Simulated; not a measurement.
# LiMo2: what a guessed cell relaxes into, part 2 of 3

The task: take a trial cell of LiMo2 to zero force and stress.

DFT PBE, scalar-relativistic, plane waves, PAW.

**4. Another rough relaxation**

The end of the coarse run is made exact in the group found at a tolerance of 0.06 Å and reduced to its primitive cell.

input.yaml reads:

```yaml
crystal:
  lattice:
    - [0.0, 3.6851406256, 3.6851406256]
    - [3.6851406256, 0.0, 3.6851406256]
    - [3.6851406256, 3.6851406256, 0.0]
  atoms:
    - { symbol: Li, position: [0.5, 0.5, 0.5] }
    - { symbol: Li, position: [0.75, 0.75, 0.75] }
    - { symbol: Mo, position: [0.125, 0.625, 0.125] }
    - { symbol: Mo, position: [0.125, 0.125, 0.625] }
    - { symbol: Mo, position: [0.625, 0.125, 0.125] }
    - { symbol: Mo, position: [0.125, 0.125, 0.125] }
basis:
  ecutwfc: 420
kpoints:
  mp_grid: { grid: [4, 4, 4] }
hamiltonian:
  xc: pbe
scf:
  occupations: { method: gaussian, width: 0.1 }
  lower_state_search: "off"
output:
  forces: true
  stress: true
  eigenvalues: true
relax:
  adjacent_minimum: "off"
  f_tol: 0.04
  max_steps: 70
  cell: { stress_tol: 0.4 }
```

Run with:

```
$ dft run input.yaml --threads 1 --pin off --max-ram 2560MiB --backend cpu --events-out ev --progress --plain --runs-dir out
```

Output, shortened:

```text
[...]
relax step   4: F+E_penalty+E_count = -20229.68678169 eV  Δ(F+E_penalty+E_count) = -5.369e-4 eV  max|allowed force component| = 8.095e-18 eV/Å  Δτ_max = 0.0000 Å  P = -0.148 GPa  Ω = 103.091 Å³  stress off target by 1.48e-1 GPa  SCF on the basis re-selected at this cell (its energy is not [...]
SCF converged after 6 iterations
Free energy (F): -20229.686782 eV
[...]
E sigma→0 (E₀):  -20229.682564 eV
[...]
    - [3.7216016476478226, 5.839649642095158e-34, 3.7216016476478226]
    - [3.7216016476478226, 3.7216016476478226, 1.3811991133115168e-34]
  atoms:
    - { symbol: Li, position: [0.5, 0.5, 0.5] }
    - { symbol: Li, position: [0.75, 0.75, 0.75] }
    - { symbol: Mo, position: [0.125, 0.6249999999999999, 0.125] }
    - { symbol: Mo, position: [0.125, 0.125, 0.6249999999999999] }
    - { symbol: Mo, position: [0.6249999999999999, 0.125, 0.125] }
    - { symbol: Mo, position: [0.125, 0.125, 0.125] }
```

It took 20 s on 1 thread of Intel Xeon at 2.50GHz (Skylake/Cascade Lake), shared host; peak memory 0.39 GiB.

**5. Spin check on a coarse mesh**

input.yaml reads:

```yaml
crystal:
  lattice:
    - [0.0, 3.7216016476, 3.7216016476]
    - [3.7216016476, 0.0, 3.7216016476]
    - [3.7216016476, 3.7216016476, 0.0]
  atoms:
    - { symbol: Li, position: [0.0, 0.0, 0.0] }
    - { symbol: Li, position: [0.25, 0.25, 0.25] }
    - { symbol: Mo, position: [0.625, 0.125, 0.625], spin: 1.0 }
    - { symbol: Mo, position: [0.625, 0.625, 0.125], spin: 1.0 }
    - { symbol: Mo, position: [0.125, 0.625, 0.625], spin: 1.0 }
    - { symbol: Mo, position: [0.625, 0.625, 0.625], spin: 1.0 }
basis:
  ecutwfc: 420
kpoints:
  mp_grid: { grid: [4, 4, 4] }
hamiltonian:
  xc: pbe
scf:
  occupations: { method: gaussian, width: 0.1 }
  lower_state_search: "off"
output:
  forces: true
  stress: true
  eigenvalues: true
  populations: true
magnetization:
  spin_polarized: true
```

Run with:

```
$ dft run input.yaml --threads 1 --pin off --max-ram 2560MiB --backend cpu --events-out ev --progress --plain --runs-dir out
```

Output, shortened:

```text
[...]
SCF converged after 13 iterations
Magnetization: -0.0000 μB (31.0000 up, 31.0000 down)
Absolute magnetization: 0.0000 μB (∫|ρ↑−ρ↓|, with the PAW one-centre terms)
Spin contamination: 0.0000 ħ² per cell (⟨S²⟩ above its minimum at these occupations)
[...]
        0.000000       0.000000      -0.147951
  P = ⅓ Tr σ = -0.1480 GPa (-1.480 kbar)
--- Band table (eV; the first three rows and the last of 16) ---
[...]
--- Löwdin populations: 6 sites ---
  site symbol       q [e]    m [muB]
     0     Li      2.5360     0.0000
     1     Li      2.5360     0.0000
     2     Mo     14.1463    -0.0000
     3     Mo     14.1463    -0.0000
     4     Mo     14.1463    -0.0000
     5     Mo     14.1463    -0.0000
  spilling = 0.005532 (of n_electrons = 62.000000)
```

Run time: 17 s. Hardware: 1 thread of Intel Xeon at 2.50GHz (Skylake/Cascade Lake), shared host; peak memory 0.41 GiB.

Per atom:

```csv
atom,Löwdin electrons
Li1,2.54
Li2,2.54
Mo3,14.15
Mo4,14.15
Mo5,14.15
Mo6,14.15
```

The Löwdin counts miss 0.34 of the 62 electrons, which the atomic orbitals do not span, so they are no charges.

The same cell is solved with trial moments on Mo. The largest site moment that stays is 0.00 μB and the cell's total 0.00 μB. The workflow keeps spin only above 0.25 μB on a site, so the next run goes without spin.

**6. Full relaxation**

The end of the coarse run is made exact in the group found at a tolerance of 0.06 Å and reduced to its primitive cell.

input.yaml reads:

```yaml
crystal:
  lattice:
    - [0.0, 3.7216016476, 3.7216016476]
    - [3.7216016476, 0.0, 3.7216016476]
    - [3.7216016476, 3.7216016476, 0.0]
  atoms:
    - { symbol: Li, position: [0.0, 0.0, 0.0] }
    - { symbol: Li, position: [0.25, 0.25, 0.25] }
    - { symbol: Mo, position: [0.625, 0.125, 0.625] }
    - { symbol: Mo, position: [0.625, 0.625, 0.125] }
    - { symbol: Mo, position: [0.125, 0.625, 0.625] }
    - { symbol: Mo, position: [0.625, 0.625, 0.625] }
basis:
  ecutwfc: 420
kpoints:
  mp_grid: { grid: [10, 10, 10] }
hamiltonian:
  xc: pbe
scf:
  occupations: { method: gaussian, width: 0.1 }
output:
  forces: true
  stress: true
  eigenvalues: true
  write_density: true
  write_potential: true
  elf: true
  volumetric_format: npy
relax:
  adjacent_minimum: "off"
  f_tol: 0.01
  max_steps: 80
  cell: { stress_tol: 0.05 }
```

Run with:

```
$ dft run input.yaml --threads 1 --pin off --max-ram 2560MiB --backend cpu --events-out ev --progress --plain --runs-dir out
```

Output:

```text
Warning: RAYON_NUM_THREADS=1 ignored (pool sized by the plan → 1); use --threads N
[... 9 set-up lines as earlier in the session ...]
Crystal: 6 atoms, lattice volume = 103.091 Å³
Basis set: ecut = 420 eV, 1989 PW (Γ), exchange–correlation on 72×72×72 points (8 copies of the dense FFT grid, shifted against one another)
Bands: 38, of which v1, the nominal top of the filled ones, is band 31 counted from 1 (30 counted from 0)
Symmetry: 48 space group operations
Space group: Fd-3m (ITA 227), of the structure as read, at distance tolerance 4.7e-5 Å
k-points: 47 of 1000
[... 8 set-up lines as earlier in the session ...]
SCF iter   1: F=—  HF=-20229.702494 eV  |F-HF|=—  |Δ(HF+E_count)|=         —  Δρ=1.11e-2  dr2=2.44e-1  ethr=1.77e-3  ⟨swp⟩=4.9  Hψ=6242  notcnv=0
preconditioner: auto → Kerker (q_TF=auto, 2.507 Å⁻¹)  [metal: Δε(μ)=0.014 eV  Ē_g=3.512 eV  σ=0.100 eV  W_gap=0.08  n_scr=26 (ndim 8)  ℏωp=18.6 eV  f_vac=0.000  D(μ)=5.73/eV (n_scr^D=58)]
SCF iter   2: F=—  HF=-20229.658486 eV  |F-HF|=—  |Δ(HF+E_count)|=   4.40e-2  Δρ=6.14e-3  dr2=8.80e-2  ethr=3.94e-4  ⟨swp⟩=1.0  Hψ=2163  notcnv=0
SCF iter   3: F=—  HF=-20229.634868 eV  |F-HF|=—  |Δ(HF+E_count)|=   2.36e-2  Δρ=1.00e-3  dr2=1.30e-3  ethr=1.42e-4  ⟨swp⟩=2.0  Hψ=2385  notcnv=0
SCF iter   4: F=—  HF=-20229.634646 eV  |F-HF|=—  |Δ(HF+E_count)|=   2.22e-4  Δρ=2.62e-4  dr2=1.90e-4  ethr=2.09e-6  ⟨swp⟩=2.7  Hψ=3021  notcnv=0
SCF iter   5: F=—  HF=-20229.634600 eV  |F-HF|=—  |Δ(HF+E_count)|=   4.53e-5  Δρ=8.25e-5  dr2=8.79e-6  ethr=3.07e-7  ⟨swp⟩=2.0  Hψ=2281  notcnv=0
SCF iter   6: F=—  HF=-20229.634587 eV  |F-HF|=—  |Δ(HF+E_count)|=   1.37e-5  Δρ=1.65e-5  dr2=2.77e-7  ethr=1.42e-8  ⟨swp⟩=2.3  Hψ=3046  notcnv=0  defer=35
SCF iter   7: F=-20229.634587 eV  HF=-20229.634587 eV  |F-HF|=2.90e-9  |Δ(HF+E_count)|=   4.97e-8  Δρ=3.35e-6  dr2=1.07e-8  ethr=1.61e-10  ⟨swp⟩=10.8  Hψ=10731  notcnv=0
SCF 1 converged in 7 iterations: F = -20229.634587 eV  dr2 = 1.07e-8
relax step   1: F+E_penalty+E_count = -20229.63458673 eV  Δ(F+E_penalty+E_count) = +0.000e0 eV  max|allowed force component| = 2.506e-18 eV/Å  Δτ_max = 0.0000 Å  P = -1.145 GPa  Ω = 103.091 Å³  (7 SCF iters, dr2 threshold 1.00e-7 eV, accepted)
Crystal: 6 atoms, lattice volume = 101.253 Å³
[... 2 set-up lines as earlier in the session ...]
iter 1 solved again at ethr=9.16e-7 eV; its pass at ethr=3.10e-3 eV (dr2=5.68e-4 eV) is discarded
SCF iter   1: F=—  HF=-20229.635358 eV  |F-HF|=—  |Δ(HF+E_count)|=         —  Δρ=7.50e-4  dr2=5.62e-4  ethr=9.16e-7  ⟨swp⟩=2.1  Hψ=9630  notcnv=0
preconditioner: auto → Kerker (q_TF=auto, 2.514 Å⁻¹)  [metal: Δε(μ)=0.013 eV  Ē_g=3.583 eV  σ=0.100 eV  W_gap=0.07  n_scr=26 (ndim 8)  ℏωp=18.8 eV  f_vac=0.000  D(μ)=5.49/eV (n_scr^D=58)]
SCF iter   2: F=—  HF=-20229.635318 eV  |F-HF|=—  |Δ(HF+E_count)|=   4.06e-5  Δρ=4.66e-4  dr2=2.46e-4  ethr=9.06e-7  ⟨swp⟩=1.0  Hψ=1786  notcnv=0
SCF iter   3: F=—  HF=-20229.635288 eV  |F-HF|=—  |Δ(HF+E_count)|=   2.99e-5  Δρ=6.68e-5  dr2=1.09e-5  ethr=3.97e-7  ⟨swp⟩=2.0  Hψ=2306  notcnv=0
SCF iter   4: F=—  HF=-20229.635285 eV  |F-HF|=—  |Δ(HF+E_count)|=   2.72e-6  Δρ=2.62e-5  dr2=6.92e-7  ethr=1.76e-8  ⟨swp⟩=2.0  Hψ=2342  notcnv=0
iter 5 did not close the SCF: its close was put off for the readings that it lacked (scf_convergence_deferred on its scf_iter line)
SCF iter   5: F=-20229.635285 eV  HF=-20229.635285 eV  |F-HF|=4.47e-9  |Δ(HF+E_count)|=   5.83e-8  Δρ=6.43e-6  dr2=3.92e-8  ethr=1.12e-9  ⟨swp⟩=2.1  Hψ=2472  notcnv=0
SCF iter   6: F=-20229.635285 eV  HF=-20229.635285 eV  |F-HF|=5.09e-11  |Δ(HF+E_count)|=   8.42e-9  Δρ=1.01e-6  dr2=1.06e-9  ethr=6.33e-11  ⟨swp⟩=5.0  Hψ=9325  notcnv=0
SCF 2 converged in 6 iterations: F = -20229.635285 eV  dr2 = 1.06e-9
relax step   2: F+E_penalty+E_count = -20229.63528512 eV  Δ(F+E_penalty+E_count) = -6.984e-4 eV  max|allowed force component| = 1.446e-17 eV/Å  Δτ_max = 0.0000 Å  P = +1.113 GPa  Ω = 101.253 Å³  energy of the carried Pulay correction = +3.172e-4 eV  (6 SCF iters, dr2 threshold 6.00e-7 eV, accepted)
Crystal: 6 atoms, lattice volume = 102.150 Å³
iter 1 solved again at ethr=2.10e-7 eV; its pass at ethr=3.10e-3 eV (dr2=1.30e-4 eV) is discarded
SCF iter   1: F=—  HF=-20229.638205 eV  |F-HF|=—  |Δ(HF+E_count)|=         —  Δρ=3.66e-4  dr2=1.34e-4  ethr=2.10e-7  ⟨swp⟩=3.0  Hψ=9281  notcnv=0
preconditioner: auto → Kerker (q_TF=auto, 2.510 Å⁻¹)  [metal: Δε(μ)=0.012 eV  Ē_g=3.546 eV  σ=0.100 eV  W_gap=0.07  n_scr=26 (ndim 8)  ℏωp=18.7 eV  f_vac=0.000  D(μ)=5.51/eV (n_scr^D=58)]
SCF iter   2: F=—  HF=-20229.638187 eV  |F-HF|=—  |Δ(HF+E_count)|=   1.80e-5  Δρ=2.27e-4  dr2=5.92e-5  ethr=2.10e-7  ⟨swp⟩=1.0  Hψ=1786  notcnv=0
SCF iter   3: F=—  HF=-20229.638180 eV  |F-HF|=—  |Δ(HF+E_count)|=   6.88e-6  Δρ=3.26e-5  dr2=2.57e-6  ethr=9.54e-8  ⟨swp⟩=2.0  Hψ=2304  notcnv=0
iter 4 did not close the SCF: its close was put off for the readings that it lacked (scf_convergence_deferred on its scf_iter line)
SCF iter   4: F=-20229.638180 eV  HF=-20229.638180 eV  |F-HF|=5.24e-9  |Δ(HF+E_count)|=   6.12e-7  Δρ=1.25e-5  dr2=1.66e-7  ethr=4.15e-9  ⟨swp⟩=2.0  Hψ=2338  notcnv=0
iter 5 did not close the SCF: its close was put off for the readings that it lacked (scf_convergence_deferred on its scf_iter line)
SCF iter   5: F=-20229.638180 eV  HF=-20229.638180 eV  |F-HF|=1.20e-9  |Δ(HF+E_count)|=   1.19e-8  Δρ=3.18e-6  dr2=9.68e-9  ethr=2.68e-10  ⟨swp⟩=2.2  Hψ=2459  notcnv=0
SCF iter   6: F=-20229.638180 eV  HF=-20229.638180 eV  |F-HF|=3.64e-12  |Δ(HF+E_count)|=   2.22e-9  Δρ=4.84e-7  dr2=2.41e-10  ethr=1.56e-11  ⟨swp⟩=4.9  Hψ=9076  notcnv=0
SCF 3 converged in 6 iterations: F = -20229.638180 eV  dr2 = 2.41e-10
relax step   3: F+E_penalty+E_count = -20229.63817965 eV  Δ(F+E_penalty+E_count) = -2.895e-3 eV  max|allowed force component| = 2.294e-17 eV/Å  Δτ_max = 0.0000 Å  P = -0.015 GPa  Ω = 102.150 Å³  energy of the carried Pulay correction = +1.616e-4 eV  (6 SCF iters, dr2 threshold 6.00e-7 eV, accepted)
[... 1 set-up line as earlier in the session ...]
iter 1 solved again at ethr=1.32e-7 eV; its pass at ethr=3.10e-3 eV (dr2=8.20e-5 eV) is discarded
SCF iter   1: F=—  HF=-20229.638023 eV  |F-HF|=—  |Δ(HF+E_count)|=         —  Δρ=1.72e-5  dr2=4.29e-8  ethr=1.32e-7  ⟨swp⟩=3.1  Hψ=10461  notcnv=0
preconditioner: auto → Kerker (q_TF=auto, 2.510 Å⁻¹)  [metal: Δε(μ)=0.012 eV  Ē_g=3.547 eV  σ=0.100 eV  W_gap=0.07  n_scr=26 (ndim 8)  ℏωp=18.7 eV  f_vac=0.000  D(μ)=5.51/eV (n_scr^D=58)]
SCF iter   2: F=—  HF=-20229.638011 eV  |F-HF|=—  |Δ(HF+E_count)|=   1.17e-5  Δρ=8.68e-6  dr2=1.06e-8  ethr=6.93e-11  ⟨swp⟩=2.0  Hψ=3246  notcnv=0
SCF iter   3: F=—  HF=-20229.638011 eV  |F-HF|=—  |Δ(HF+E_count)|=   5.92e-9  Δρ=6.87e-7  dr2=1.27e-10  ethr=1.71e-11  ⟨swp⟩=3.0  Hψ=3195  notcnv=0
iter 4 did not close the SCF: its close was put off for the readings that it lacked (scf_convergence_deferred on its scf_iter line)
SCF iter   4: F=-20229.638011 eV  HF=-20229.638011 eV  |F-HF|=7.28e-12  |Δ(HF+E_count)|=  9.46e-11  Δρ=1.95e-7  dr2=1.69e-11  ethr=1.00e-12  ⟨swp⟩=1.0  Hψ=1786  notcnv=0
iter 5 did not close the SCF: its close was put off for the readings that it lacked (scf_convergence_deferred on its scf_iter line)
SCF iter   5: F=-20229.638011 eV  HF=-20229.638011 eV  |F-HF|=3.64e-12  |Δ(HF+E_count)|=  7.28e-12  Δρ=6.44e-8  dr2=2.59e-12  ethr=1.00e-12  ⟨swp⟩=1.0  Hψ=1786  notcnv=0
iter 6 did not close the SCF: its close was put off for the readings that it lacked (scf_convergence_deferred on its scf_iter line)
SCF iter   6: F=-20229.638011 eV  HF=-20229.638011 eV  |F-HF|=7.28e-12  |Δ(HF+E_count)|=    0.00e0  Δρ=1.22e-8  dr2=1.57e-13  ethr=1.00e-12  ⟨swp⟩=1.0  Hψ=1786  notcnv=0
iter 7 did not close the SCF: its close was put off for the readings that it lacked (scf_convergence_deferred on its scf_iter line)
SCF iter   7: F=-20229.638011 eV  HF=-20229.638011 eV  |F-HF|=7.28e-12  |Δ(HF+E_count)|=  7.28e-12  Δρ=1.83e-9  dr2=4.18e-15  ethr=1.00e-12  ⟨swp⟩=1.0  Hψ=1786  notcnv=0
SCF iter   8: F=-20229.638011 eV  HF=-20229.638011 eV  |F-HF|=3.64e-12  |Δ(HF+E_count)|=  3.64e-12  Δρ=4.28e-10  dr2=3.42e-16  ethr=1.00e-12  ⟨swp⟩=2.0  Hψ=4854  notcnv=0
SCF 4 converged in 8 iterations: F = -20229.638011 eV  dr2 = 3.42e-16
relax step   4: F+E_penalty+E_count = -20229.63801141 eV  Δ(F+E_penalty+E_count) = +1.682e-4 eV  max|allowed force component| = 2.968e-17 eV/Å  Δτ_max = 0.0000 Å  P = -0.014 GPa  Ω = 102.150 Å³  stress off target by 1.42e-2 GPa  SCF on the basis re-selected at this cell (its energy is not comparable with the rows above)  (8 SCF iters)
basis re-selected at this cell: Δ(F+E_penalty+E_count) = +1.682e-4 eV, ΔP = +0.001 GPa vs the last step (what re-selecting the basis moved, of the pressure what is left beyond the Pulay correction that the steps carried, after the strain that the cell walked since its last selection, with what the two solves' SCF thresholds leave and, on support functions, any second-order correction that the steps lacked; it is no measure of the basis error at this ecutwfc). This SCF's stress stands 1.42e-2 GPa from its target on what of the cell is left free (relax.cell.stress_tol is 5.00e-2 GPa) and its largest allowed force component is 2.97e-17 eV/Å (relax.f_tol is 1.00e-2 eV/Å): within both
SCF converged after 8 iterations
Free energy (F): -20229.638011 eV
Harris-Foulkes:  -20229.638011 eV  (|F-HF|=3.64e-12)
Internal energy: -20229.610461 eV  (E = F + TS)
E sigma→0 (E₀):  -20229.624236 eV
Entropy (-TS):   -0.027550 eV (-4.592 meV/atom)
Fermi energy:    12.785192 eV
--- Per-component energies (eV) ---
  E_band       = -767.055584
  E_kinetic    = 1808.656112
  E_local      = -5445.176638  (includes V_loc(G=0)·N_el)
  E_nonlocal   = 512.989083
  E_hartree    = 1950.051850
  E_xc         = -751.644246
  E_vxc        = -938.621411  (∫ρ·V_xc dr)
  E_paw        = -12849.731799  (= ΣΔE_a)
  E_vpaw       = -605.006637  (= ΣTr[D̂ρ^β])
  E_aug_tail   = 0.000208  (compensation charges beyond the density's cutoff)
  E_ewald      = -5454.755031
  E_smearing   = -0.027550  (= −TS)
  E_closure    = -0.000000  (closes the sum)
  Σ components = -20229.638011   (vs F -20229.638011, Δ=0.00e0)
--- Forces (eV/Å), atoms counted from 1 ---
  atom   1  Li     0.00000000     0.00000000     0.00000000
  atom   2  Li    -0.00000000    -0.00000000    -0.00000000
  atom   3  Mo     0.00000000    -0.00000000     0.00000000
  atom   4  Mo     0.00000000    -0.00000000     0.00000000
  atom   5  Mo     0.00000000    -0.00000000     0.00000000
  atom   6  Mo     0.00000000     0.00000000     0.00000000
  max |Σ_I F_I| component: 2.31e-18 eV/Å
--- Stress (GPa, compression-positive) ---
       -0.014228       0.000000       0.000000
        0.000000      -0.014228       0.000000
        0.000000       0.000000      -0.014228
  P = ⅓ Tr σ = -0.0142 GPa (-0.142 kbar)
--- Band table (eV; the first three rows and the last of 47) ---
  k-point 0: bands = ["-48.1527", "-47.8008", "-47.8008", "-47.8008", "-32.1353", "-32.1278", "-23.4775", "-22.5514", "-22.5514", "-22.5514", "-22.2648", "-22.2648", "-21.5380", "-21.5380", "-21.5380", "-21.2926", "-21.2926", "-21.2926", "6.5617", "7.8947", "8.8459", "8.8459", "8.8459", "10.0155", "10.0155", "10.0155", "10.2066", "10.2066", "14.7614", "14.7614", "14.7614", "14.9648", "14.9648", "14.9648", "15.1022", "15.1022", "15.3239", "15.3239"]
  k-point 1: bands = ["-48.1465", "-47.8074", "-47.8008", "-47.8008", "-32.1352", "-32.1280", "-23.4467", "-22.5432", "-22.5371", "-22.5371", "-22.2579", "-22.2579", "-21.5555", "-21.5555", "-21.5379", "-21.3397", "-21.2991", "-21.2991", "6.6695", "7.9751", "8.8723", "8.9263", "8.9263", "10.0163", "10.0815", "10.0815", "10.2609", "10.2609", "14.3839", "14.4252", "14.4252", "14.7471", "14.7564", "14.7564", "14.9718", "14.9718", "15.3878", "15.7609"]
  k-point 2: bands = ["-48.1289", "-47.8261", "-47.8008", "-47.8008", "-32.1349", "-32.1284", "-23.3621", "-22.5145", "-22.5005", "-22.5005", "-22.2330", "-22.2330", "-21.6105", "-21.6105", "-21.5379", "-21.4740", "-21.3133", "-21.3133", "6.9626", "8.2085", "8.9614", "9.1486", "9.1486", "10.0244", "10.2046", "10.2046", "10.5027", "10.5027", "13.4892", "13.6984", "13.6984", "14.4725", "14.4725", "14.7099", "14.7860", "14.9437", "14.9437", "15.9395"]
  k-point 46: bands = ["-47.9795", "-47.9795", "-47.8012", "-47.8012", "-32.1317", "-32.1317", "-22.7008", "-22.7008", "-22.2762", "-22.2762", "-22.0225", "-22.0225", "-21.9978", "-21.9978", "-21.7145", "-21.7145", "-21.4609", "-21.4609", "9.3461", "9.3461", "10.0313", "10.0313", "10.5362", "10.5362", "10.6276", "10.6276", "11.1009", "11.1009", "11.8029", "11.8029", "12.0816", "12.0816", "13.0297", "13.0297", "13.4654", "13.4654", "14.4514", "14.4514"]
--- Relaxed structure (3 steps of the walk, 3 accepted, 1 SCFs on fresh bases) ---
  F+E_penalty+E_count = -20229.63801141 eV   max|allowed force component| = 2.968e-17 eV/Å   (the final SCF, on the basis selected at the relaxed cell)
  cell:  # Å, volume = 102.1504 Å³
    - [1.0190744065791177e-34, 3.7102516145233357, 3.7102516145233357]
    - [3.7102516145233357, 1.5286116098686772e-34, 3.7102516145233357]
    - [3.7102516145233357, 3.7102516145233357, 7.643058049343383e-35]
  atoms:
    - { symbol: Li, position: [-2.962248383314885e-35, 2.742832975731482e-35, 2.9128342928034594e-35] }
    - { symbol: Li, position: [0.24999999999999997, 0.24999999999999997, 0.24999999999999997] }
    - { symbol: Mo, position: [0.625, 0.12499999999999989, 0.625] }
    - { symbol: Mo, position: [0.625, 0.625, 0.12499999999999989] }
    - { symbol: Mo, position: [0.12499999999999989, 0.625, 0.625] }
    - { symbol: Mo, position: [0.625, 0.625, 0.625] }
```

Wall time 96 s (1 thread of Intel Xeon at 2.50GHz (Skylake/Cascade Lake), shared host); peak memory 0.48 GiB.

The steps of the relaxation:

```
step  E - E(step 1) (eV/cell)  largest force component (eV/Å)  pressure (GPa)  volume (Å³)
   1                   0.0000                          0.0000           -1.15       103.09
   2                  -0.0007                          0.0000            1.11       101.25
   3                  -0.0036                          0.0000           -0.02       102.15
   4                  -0.0034                          0.0000           -0.01       102.15
```

Step 1 is the start. Step 4 repeats the geometry before it on a plane-wave basis chosen anew for that cell, so its energy need not be comparable with the rows above.

Lengths and angles in the start's conventional setting:

|  | before | after | change |
| --- | --- | --- | --- |
| a (Å) | 7.443 | 7.421 | -0.3 % |
| b (Å) | 7.443 | 7.421 | -0.3 % |
| c (Å) | 7.443 | 7.421 | -0.3 % |
| volume (Å³/atom) | 17.18 | 17.03 | -0.9 % |
| shortest distance (Å) | 2.632 | 2.624 | -0.3 % |
| space group (0.01 Å) | Fd-3m | Fd-3m | same |

The run keeps the 48 symmetry operations of the start, so it could not have lowered the symmetry.

Axes a, b and c in the maps are those of this run's conventional cell (a, b, c = 7.421, 7.421, 7.421 Å).

Density in a lattice plane of the grid's cell (edges 7.42 and 7.42 Å, at 0.125 of the third edge), which holds Mo.

Ten even steps from '0' (0.07 e/Å³) to '9' (6.54 e/Å³):
```
000000024652000000000000
000000149994100000000000
000000149994100000000000
000000025642000000000000
001110001110000000000000
024652000000000000000000
149994100000000000000000
149994100000000000000000
025642000000000000000000
001100000000000000000110
000000000000000000024652
100000000000000000149994
100000000000000000149994
000000000000000000025642
000000000000001110001110
000000000000024652000000
000000000000149994100000
000000000000149994100000
000000000000025642000000
000000000110001100000000
```
Columns run along the first of these edges and rows up along the second, over one cell in 24 and 20 even steps from the bottom left corner. Atoms in the plane (fractional): Mo at (0.37, 0.87), Mo at (0.87, 0.38), Mo at (0.12, 0.62), Mo at (0.62, 0.12).

ELF in the same plane.

Ten even steps from '0' (0.06) to '9' (0.72):
```
013542269996334322344310
245652498699435655443222
455653499699325654222234
332343369996124531001344
123443334432134410002443
169996334323344310013542
399699435655443222245652
499689425654222234455653
369996224531001344322343
333431134420001443113433
334322344310013542269996
435655443222245652498699
325654222234455653499699
124531001344332343369996
134410002443123443334432
344310013542169996334323
443222245652399699435655
222234455653499689425654
001344322343369996224531
001443113433333431134420
```
Columns run along the first of these edges and rows up along the second, over one cell in 24 and 20 even steps from the bottom left corner. Atoms in the plane (fractional): Mo at (0.37, 0.87), Mo at (0.87, 0.38), Mo at (0.12, 0.62), Mo at (0.62, 0.12).

Both are smooth fields of the valence electrons: close to the nuclei they are not physical.

Outside the cores ELF peaks at 0.53 beside Li, off the lines to its neighbours, 1.5 Å from Li; 0.53 between the atoms, 1.7 Å from Li.

[end of part 2 of 3]
